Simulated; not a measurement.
# ZnSnN2: the cost of one run

Method: DFT PBE, scalar-relativistic, plane waves, PAW, unless a step names another level.

1 further run of the same task is left out (it didn't finish).

### Step 1. The system as given

It takes space group Pmc2_1 (No. 26, orthorhombic). The conventional cell has a = 3.407 Å, b = 5.887 Å, c = 5.537 Å, α = 90.00°, β = 90.00°, γ = 90.00°. Around Zn (site symmetry m) lie 4 N at 2.06 to 2.07 Å. Around Sn (site symmetry m) lie 4 N at 2.09 to 2.10 Å. N (site symmetry m) is surrounded by 2 Zn at 2.06 to 2.07 Å and 2 Sn at 2.09 Å. Around N (site symmetry m) lie 2 Zn at 2.07 Å and 2 Sn at 2.10 Å.

As a file:

```
CELL_PARAMETERS angstrom
3.40691 0.00000 0.00000
0.00000 5.88665 0.00000
0.00000 0.00000 5.53655
ATOMIC_POSITIONS crystal
Zn 0.00000 0.16796 0.49851
Zn 0.00000 0.83204 0.99851
Sn 0.50000 0.32847 0.99990
Sn 0.50000 0.67153 0.49990
N 0.00000 0.16077 0.87296
N 0.50000 0.33362 0.37863
N 0.50000 0.66638 0.87863
N 0.00000 0.83923 0.37296
```

It came out lowest among 19 distinct ends of the trial cells. At a tolerance of 0.05 Å it has space group Pmc2_1 (No. 26).

### Step 2. A stricter relaxation, on the response runs' mesh and smearing

File input.yaml:

```yaml
crystal:
  lattice:
    - [3.4069092449, 0.0, 0.0]
    - [0.0, 5.886651926, 0.0]
    - [0.0, 0.0, 5.5365512176]
  atoms:
    - { symbol: Zn, position: [0.0, 0.1679550828, 0.4985122673] }
    - { symbol: Zn, position: [0.0, 0.8320449172, 0.9985122673] }
    - { symbol: Sn, position: [0.5, 0.3284712233, -0.0001005763] }
    - { symbol: Sn, position: [0.5, 0.6715287767, 0.4998994237] }
    - { symbol: "N", position: [0.0, 0.1607683738, 0.8729618562] }
    - { symbol: "N", position: [0.5, 0.3336164166, 0.3786264528] }
    - { symbol: "N", position: [0.5, 0.6663835834, 0.8786264528] }
    - { symbol: "N", position: [0.0, 0.8392316262, 0.3729618562] }
basis:
  ecutwfc: 420
kpoints:
  mp_grid: { grid: [10, 6, 6] }
hamiltonian:
  xc: pbe
scf:
  occupations: { method: gaussian, width: 0.1 }
output:
  forces: true
  stress: true
  eigenvalues: true
relax:
  adjacent_minimum: "off"
  f_tol: 0.001
  max_steps: 60
  cell: { stress_tol: 0.01 }
```

Command:

```console
$ dft run input.yaml --threads 3 --pin off --max-ram 7680MiB --backend cpu --events-out ev --progress --plain --runs-dir out
```

**Question.** How long does this run take on 3 threads of Intel Xeon Platinum 8259CL at 2.50GHz (Skylake/Cascade Lake), shared host, and how much memory does it need?

About 61 s, with a peak of 0.71 GiB.
